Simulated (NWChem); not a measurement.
# PBE-D2/6-311+G(d,p)/LANL2DZ (core potential, lindep 0.0001) run of FH2In (SMILES [H][In]([H])[F])

Aim: molecular dynamics of FH2In. 

Program for the calculation: NWChem 7.3.0.

### 1 The system as given

FH2In has 4 atoms, charge 0, and is taken as a singlet. As SMILES, `[H][In]([H])[F]`. Geometry: a GFN2-xTB relaxation, a rough one for these elements and not checked as a minimum. The run starts from this shape.

Bond lengths: In1–F4 1.946 Å, In1–H2 1.693 Å, In1–H3 1.691 Å. Angles: H2–In1–F4 114.4°, H3–In1–F4 114.5°, H2–In1–H3 131.1°.

### 2 Molecular dynamics at PBE-D2/6-311+G(d,p)/LANL2DZ (core potential, lindep 0.0001)

Input file fh2in.nw:

```
START fh2in
TITLE "InH2F"
memory 2200 mb

GEOMETRY units angstrom noautosym nocenter noautoz
  In       0.069180       0.117330      -0.000190
  H        1.751200      -0.073770       0.013580
  H       -0.891440       1.509340      -0.018860
  F       -0.928940      -1.552910       0.005460
END

BASIS spherical bse
  * library 6-311+G** except In
  In library LANL2DZ
END

ECP bse
  In library LANL2DZ
END

DFT
  xc xpbe96 cpbe96
  disp vdw 2
  grid coarse
  convergence energy 1e-06
  maxiter 200
  mulliken
  noprint "final vectors analysis"
END

QMD
  nstep_nucl 10
  dt_nucl 20
  targ_temp 500
  thermostat none
  rand_seed 7863
  print_xyz 1
END

set lindep:tol 0.0001
TASK dft qmd
```

Run with:

```console
$ nwchem fh2in.nw > fh2in.out
```

The program printed:

```text
Northwest Computational Chemistry Package (NWChem) 7.3.0
             --------------------------------------------------------

           Job information
           ---------------

    nwchem branch   = 7.3.0
    use scalapack   = T
    input           = fh2in.nw
    prefix          = fh2in.
    data base       = ./fh2in.db
    status          = startup
    nproc           =        1

           Memory information
           ------------------

    heap     =     72089600 doubles =      550.0 Mbytes
    stack    =     72089597 doubles =      550.0 Mbytes
    global   =    144179200 doubles =     1100.0 Mbytes (distinct from heap & stack)
    total    =    288358397 doubles =     2200.0 Mbytes
    verify   = yes
    hardfail = no

           Directory information
           ---------------------

  0 permanent = .
  0 scratch   = .

                                NWChem Input Module
                                -------------------

                                       InH2F
                                       -----

 Scaling coordinates for geometry "geometry" by  1.889725989
 (inverse scale =  0.529177249)

                             Geometry "geometry" -> ""
                             -------------------------

 Output coordinates in angstroms (scale by  1.889725989 to convert to a.u.)

  No.       Tag          Charge          X              Y              Z
 ---- ---------------- ---------- -------------- -------------- --------------
    1 In                  49.0000     0.06918000     0.11733000    -0.00019000
    2 H                    1.0000     1.75120000    -0.07377000     0.01358000
    3 H                    1.0000    -0.89144000     1.50934000    -0.01886000
    4 F                    9.0000    -0.92894000    -1.55291000     0.00546000

      Atomic Mass
      -----------

      In               114.904100
      H                  1.007825
      F                 18.998400

[... 131 lines left out ...]
          Spatial weights used:  Erf1
[... 82 lines left out ...]
 Nuclear repulsion energy =       12.502040145477
[... 188 lines left out ...]
          Convergence Information
[... 154 lines left out ...]
          Spatial weights used:  Erf1
[... 166 lines left out ...]
   convergence    iter        energy       DeltaE   RMS-Dens  Diis-err    time
[... 103 lines left out ...]
          total energy or number of iterations.
[... 171 lines left out ...]
           Coulomb energy =       65.213512232034
[... 176 lines left out ...]
          Convergence on density requested:  1.00D-05
[... 155 lines left out ...]
          Convergence on energy requested:  1.00D-06
[... 132 lines left out ...]
          Convergence Information
[... 154 lines left out ...]
          Spatial weights used:  Erf1
[... 166 lines left out ...]
   convergence    iter        energy       DeltaE   RMS-Dens  Diis-err    time
[... 103 lines left out ...]
          total energy or number of iterations.
[... 170 lines left out ...]
           Coulomb energy =       65.166153202857
[... 176 lines left out ...]
          Convergence on density requested:  1.00D-05
[... 154 lines left out ...]
          Convergence on energy requested:  1.00D-06
[... 132 lines left out ...]
          Convergence Information
[... 154 lines left out ...]
          Spatial weights used:  Erf1
[... 166 lines left out ...]
   convergence    iter        energy       DeltaE   RMS-Dens  Diis-err    time
[... 103 lines left out ...]
          total energy or number of iterations.
[... 5 lines left out ...]
                    Damping( 0%)  Levelshifting(0.5)       DIIS
                  --------------- ------------------- ---------------
          dE  on:    start            ASAP                start
          dE off:    2 iters        200 iters           200 iters

      Screening Tolerance Information
      -------------------------------
          Density screening/tol_rho:  1.00D-10
          AO Gaussian exp screening on grid/accAOfunc:  14
          CD Gaussian exp screening on grid/accCDfunc:  20
          XC Gaussian exp screening on grid/accXCfunc:  20
          Schwarz screening/accCoul:  1.00D-08

                            NWChem DFT Gradient Module
                            --------------------------

                                       InH2F

  charge          =   0.00
  wavefunction    = closed shell

                         DFT ENERGY GRADIENTS

    atom               coordinates                        gradient
                 x          y          z           x          y          z
   1 In      0.133763   0.225413   0.008233    0.000809   0.023636   0.008162
   2 H       3.353481   0.038645  -0.334331   -0.003513   0.003728  -0.003688
   3 H      -1.605818   2.806387  -0.399085    0.012136  -0.013314  -0.001847
   4 F      -1.780301  -2.963916  -0.003269   -0.009431  -0.014050  -0.002628

                 ----------------------------------------
                 |  Time  |  1-e(secs)   |  2-e(secs)   |
                 ----------------------------------------
                 |  CPU   |       0.03   |       0.16   |
                 ----------------------------------------
                 |  WALL  |       0.03   |       0.16   |
                 ----------------------------------------

            QMD Run Information
            -------------------
  Kin. energy (a.u.):       10            0.007359
  Pot. energy (a.u.):       10         -102.867564
  Tot. energy (a.u.):       10         -102.860205
  Target temp. (K)  :       10              500.00
  Current temp. (K) :       10              774.59
  Dipole (a.u.)     :       10   6.083454E-01   1.043286E+00   2.164937E-01

 Task  times  cpu:        7.6s     wall:        7.6s
 Total times  cpu:        7.6s     wall:        7.6s
```

Wall time 8.4 s (1 thread of Intel Xeon 6975P-C (Granite Rapids), shared host); peak memory 0.11 GiB.

Step by step:

```tsv
step	potential energy change (eV)	largest force (eV/Å)	temperature (K)
1	0.0000	0.9044	1058
2	0.0139	1.0274	1005
3	0.0284	1.1434	949
4	0.0421	1.2443	897
5	0.0538	1.3226	851
6	0.0629	1.3730	816
7	0.0689	1.3929	793
8	0.0721	1.3822	780
9	0.0733	1.3446	776
10	0.0735	1.2865	775
```

### 3 What came out

At PBE-D2/6-311+G**/LANL2DZ (core potential, lindep 0.0001):

| quantity | value |
| --- | --- |
| potential energy of the last frame | -102.86756 Eh |
